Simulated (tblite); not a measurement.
# SiPH3O2 (SMILES OP1O[SiH2]1) at 3 levels

Aim: a comparison of 3 runs (GFN2-xTB, GFN1-xTB, IPEA1-xTB) of SiPH3O2. 

Program for the calculation: tblite 0.8.0.

21 further runs of the same task are left out: 21 set aside as unsound or not needed.

**1. The structure to begin with**

The species is SiPH3O2 (7 atoms), meant as a singlet with charge 0. SMILES: `OP1O[SiH2]1`. The Si4–H7 distance was set to 1.883 Å, away from the relaxed value.

Bond lengths: O1–P2 1.637 Å, P2–O3 1.743 Å, P2–Si4 2.201 Å, O3–Si4 1.646 Å, O1–H5 0.961 Å, Si4–H6 1.451 Å. Angles: O1–P2–O3 100.8°, O1–P2–Si4 99.1°, O3–P2–Si4 47.6°, P2–O3–Si4 81.0°, P2–Si4–O3 51.4°, P2–O1–H5 113.7°, P2–Si4–H6 118.7°, O3–Si4–H6 113.2°. A long bond or contact: Si4–H7 1.883 Å.

**2. Energy and gradient at GFN2-xTB (run 1)**

calc.py reads:

```python
"""GFN2-xTB energy and gradient with ASE"""
import json
import numpy as np
from ase import Atoms
from tblite.ase import TBLite
from ase.units import Debye

atoms = Atoms(
    symbols=["O", "P", "O", "Si", "H", "H", "H"],
    positions=[
        [-2.000884, 0.150192, -0.919030],
        [-0.543934, -0.570118, -1.113290],
        [-0.185374, -1.029528, 0.529340],
        [0.561016, 0.436822, 0.502740],
        [-2.739214, -0.464508, -0.926820],
        [-0.124064, 1.442282, 1.293080],
        [2.436050, 0.268260, 0.557770],
    ],
)
start = atoms.get_positions()

atoms.calc = TBLite(method="GFN2-xTB", multiplicity=1, accuracy=0.1, verbosity=0)
print(f"Potential energy: {atoms.get_potential_energy():.6f} eV")
print(f"Dipole: {np.linalg.norm(atoms.get_dipole_moment()) / Debye:.4f} D")
print("Charges:", np.round(atoms.get_charges(), 4))
print("Forces (eV/angstrom):")
for a, F in zip(atoms, atoms.get_forces()):
    print(f"{a.symbol:<2} {F[0]:11.6f} {F[1]:11.6f} {F[2]:11.6f}")
json.dump(dict(energy=atoms.get_potential_energy(), forces=atoms.get_forces().tolist(), dipole=atoms.get_dipole_moment().tolist(), charges=atoms.get_charges().tolist(),
               symbols=atoms.get_chemical_symbols(), start=start.tolist(), final=atoms.positions.tolist()), open("results.json", "w"))
```

Launch:

```sh
$ python calc.py
```

Standard output:

```text
Potential energy: -379.476514 eV
Dipole: 1.9665 D
Charges: [-0.4032  0.123  -0.4506  0.543   0.3234 -0.0112 -0.1243]
Forces (eV/angstrom):
O    -0.038415    0.029704    0.075278
P     0.176509   -0.049746   -0.174614
O     0.026428    0.086839    0.176109
Si    2.296967   -0.275107   -0.052457
H    -0.005045    0.010991   -0.020115
H     0.126291   -0.044389    0.075063
H    -2.582735    0.241709   -0.079265
```

Wall time 0.19 s (1 thread of Intel Xeon at 2.70GHz, shared host).

**3. Energy and gradient at GFN1-xTB (run 2)**

calc.py reads:

```python
import json
import numpy as np
from tblite.interface import Calculator

symbols = ["O", "P", "O", "Si", "H", "H", "H"]
numbers = np.array([8, 15, 8, 14, 1, 1, 1])
positions = np.array([  # bohr
    [-3.781123, 0.283822, -1.736715],
    [-1.027886, -1.077367, -2.103813],
    [-0.350306, -1.945526, 1.000308],
    [1.060167, 0.825474, 0.950041],
    [-5.176364, -0.877793, -1.751436],
    [-0.234447, 2.725518, 2.443567],
    [4.603467, 0.506938, 1.054033],
])

calculator = Calculator("GFN1-xTB", numbers, positions, charge=0, uhf=0)
calculator.set("accuracy", 0.1)
result = calculator.singlepoint()

print(f"Energy: {result.get('energy') * 627.5095:.8f} kcal/mol")
eps = np.atleast_2d(result.get("orbital-energies")) * 27.211386
occ = np.atleast_2d(result.get("orbital-occupations"))
filled = occ.sum(axis=0) if eps.shape[0] == 1 else occ[0]
homo = np.nonzero(filled > 0.5)[0].max()
print(f"HOMO {eps[0, homo]:.4f} eV")
if homo + 1 < eps.shape[1]:
    print(f"LUMO {eps[0, homo + 1]:.4f} eV, gap {eps[0, homo + 1] - eps[0, homo]:.4f} eV")
mu = result.get("dipole") * 2.541746
print(f"dipole: {np.linalg.norm(mu):.4f} D, components " + " ".join(f"{c:.4f}" for c in mu))
q = result.get("charges")
g = result.get("gradient")
print("atom     charge      dE/dx        dE/dy        dE/dz   (Eh/bohr)")
for i, s in enumerate(symbols):
    print(f"{s:<2}{i + 1:<3} {q[i]:9.4f} {g[i, 0]:12.7f} {g[i, 1]:12.7f} {g[i, 2]:12.7f}")
print(f"gradient norm {np.linalg.norm(g):.6f} Eh/bohr")
out = {k: np.asarray(result.get(k)).tolist() for k in ("energy", "gradient", "charges", "dipole", "orbital-energies", "orbital-occupations")}
out.update(symbols=symbols, positions=(positions * 0.529177210903).tolist())
json.dump(out, open("results.json", "w"))
```

Launch:

```sh
$ python calc.py
```

Standard output:

```text
------------------------------------------------------------
  cycle        total energy    energy error   density error
------------------------------------------------------------
      1     -15.22134791810  -1.5286990E+01   6.0948927E-01
      2     -15.27076270129  -4.9414783E-02   3.1494039E-01
      3     -14.79500753863   4.7575516E-01   4.1733014E-01
      4     -15.54342364883  -7.4841611E-01   1.1444467E-01
      5     -15.55587080081  -1.2447152E-02   2.4828619E-02
      6     -15.55668692009  -8.1611928E-04   9.0126325E-03
      7     -15.55684082084  -1.5390075E-04   1.3441780E-03
      8     -15.55683877826   2.0425725E-06   1.1168014E-03
      9     -15.55684273191  -3.9536448E-06   4.1546569E-04
     10     -15.55684310605  -3.7414095E-07   9.3566460E-05
     11     -15.55684312952  -2.3465912E-08   3.1821060E-05
     12     -15.55684313362  -4.1045105E-09   4.4753579E-06
     13     -15.55684313367  -4.5369930E-11   1.6623615E-06
------------------------------------------------------------

 total:                                   0.005 sec
Energy: -9762.06685639 kcal/mol
HOMO -10.1698 eV
LUMO -6.8463 eV, gap 3.3234 eV
dipole: 1.4384 D, components -1.1728 0.7818 -0.2866
atom     charge      dE/dx        dE/dy        dE/dz   (Eh/bohr)
O 1     -0.4792    0.0125672    0.0019932    0.0047229
P 2      0.2410   -0.0091879   -0.0045177    0.0127189
O 3     -0.4226   -0.0055036    0.0110840   -0.0219888
Si4      0.4057   -0.0520067    0.0007077    0.0113968
H 5      0.3666    0.0040083   -0.0051672   -0.0000105
H 6     -0.0190   -0.0074816    0.0031652   -0.0042541
H 7     -0.0925    0.0576042   -0.0072652   -0.0025852
gradient norm 0.086181 Eh/bohr
```

It took 0.16 s on 1 thread of Intel Xeon at 2.70GHz, shared host.

**4. Energy and forces at IPEA1-xTB (run 3)**

input.xyz reads:

```xyz
7
start geometry
O     -2.000884     0.150192    -0.919030
P     -0.543934    -0.570118    -1.113290
O     -0.185374    -1.029528     0.529340
Si     0.561016     0.436822     0.502740
H     -2.739214    -0.464508    -0.926820
H     -0.124064     1.442282     1.293080
H      2.436050     0.268260     0.557770
```

script.py reads:

```python
import json
import numpy as np
from tblite.interface import Calculator
from tblite.interface import symbols_to_numbers

symbols = list(map(str, np.loadtxt("input.xyz", skiprows=2, usecols=0, dtype=str, ndmin=1)))
numbers = np.array(symbols_to_numbers(symbols))
positions = np.loadtxt("input.xyz", skiprows=2, usecols=(1, 2, 3), ndmin=2) / 0.5291772

calc = Calculator("IPEA1-xTB", numbers, positions, charge=0, uhf=0)
calc.set("accuracy", 0.1)
calc.add("spin-polarization", 1.0)
wfn = calc.singlepoint()

print(f"total energy: {wfn.get('energy') * 627.5095:.8f} kcal/mol")
eps = np.atleast_2d(wfn.get("orbital-energies")) * 27.211386
occ = np.atleast_2d(wfn.get("orbital-occupations"))
filled = occ.sum(axis=0) if eps.shape[0] == 1 else occ[0]
homo = np.nonzero(filled > 0.5)[0].max()
print(f"HOMO {eps[0, homo]:.4f} eV")
if homo + 1 < eps.shape[1]:
    print(f"LUMO {eps[0, homo + 1]:.4f} eV, gap {eps[0, homo + 1] - eps[0, homo]:.4f} eV")
mu = wfn.get("dipole") * 2.541746
print(f"Dipole moment: {np.linalg.norm(mu):.4f} D, components " + " ".join(f"{c:.4f}" for c in mu))
q = wfn.get("charges")
g = wfn.get("gradient")
print("atom     charge      dE/dx        dE/dy        dE/dz   (Eh/bohr)")
for i, s in enumerate(symbols):
    print(f"{s:<2}{i + 1:<3} {q[i]:9.4f} {g[i, 0]:12.7f} {g[i, 1]:12.7f} {g[i, 2]:12.7f}")
print(f"gradient norm {np.linalg.norm(g):.6f} Eh/bohr")
out = {k: np.asarray(wfn.get(k)).tolist() for k in ("energy", "gradient", "charges", "dipole", "orbital-energies", "orbital-occupations")}
out.update(symbols=symbols, positions=(positions * 0.529177210903).tolist())
json.dump(out, open("results.json", "w"))
```

Launch:

```sh
$ python script.py
```

Standard output:

```text
------------------------------------------------------------
  cycle        total energy    energy error   density error
------------------------------------------------------------
      1     -15.28785603414  -1.5365458E+01   3.4962015E-01
      2     -15.34009355413  -5.2237520E-02   2.0936729E-01
      3     -15.30666942239   3.3424132E-02   2.1029689E-01
      4     -15.59131271352  -2.8464329E-01   7.1813057E-02
      5     -15.62265121208  -3.1338499E-02   1.5974262E-02
      6     -15.62483743226  -2.1862202E-03   7.1900690E-03
      7     -15.62504296188  -2.0552962E-04   2.5157967E-03
      8     -15.62506181558  -1.8853705E-05   9.9656774E-04
      9     -15.62506670157  -4.8859881E-06   4.7303272E-04
     10     -15.62506856925  -1.8676833E-06   7.8044577E-05
     11     -15.62506862302  -5.3761934E-08   8.6089881E-06
     12     -15.62506862256   4.5870507E-10   1.1067277E-05
     13     -15.62506862358  -1.0178667E-09   1.7877108E-06
------------------------------------------------------------

 total:                                   0.009 sec
total energy: -9804.87899945 kcal/mol
HOMO -10.3105 eV
LUMO -7.2562 eV, gap 3.0543 eV
Dipole moment: 1.9143 D, components -1.2872 1.2571 0.6539
atom     charge      dE/dx        dE/dy        dE/dz   (Eh/bohr)
O 1     -0.2944   -0.0149132    0.0206776    0.0100690
P 2      0.1655    0.0243384   -0.0217381   -0.0020343
O 3     -0.2826   -0.0189981   -0.0114819   -0.0139154
Si4      0.2525   -0.0553672    0.0203878   -0.0027978
H 5      0.2262   -0.0001701   -0.0080818    0.0020858
H 6     -0.0219   -0.0143393    0.0104534    0.0069012
H 7     -0.0454    0.0794495   -0.0102170   -0.0003084
gradient norm 0.113335 Eh/bohr
```

It took 0.17 s on 1 thread of Intel Xeon at 2.70GHz, shared host.

**5. Overview of the runs**

| run | level | spin polarization | energy (Eh) | dipole moment (D) | largest force (eV/Å) | wall time |
| --- | --- | --- | --- | --- | --- | --- |
| 1 | GFN2-xTB | – | -13.945505 | 1.97 | 2.595 | 0.19 s |
| 2 | GFN1-xTB | – | -15.556843 | 1.44 | 2.989 | 0.16 s |
| 3 | IPEA1-xTB | 1 | -15.625069 | 1.91 | 4.119 | 0.17 s |

**6. Summary of results**

| quantity | value |
| --- | --- |
| run 3: total energy | -15.62507 Eh |
| run 3: dipole moment | 1.91 D |
| run 3: HOMO energy | -10.31 eV |
| run 3: LUMO energy | -7.26 eV |
| run 3: HOMO–LUMO gap | 3.05 eV |
| run 3: largest force on an atom | 4.119 eV/Å |

In words: The dipole moment (its size) runs from 1.44 D (GFN1-xTB) to 1.97 D (GFN2-xTB). Force-field and semi-empirical energies have zeros of their own, so their totals don't compare. All runs together took 0.52 s, the longest 0.19 s.
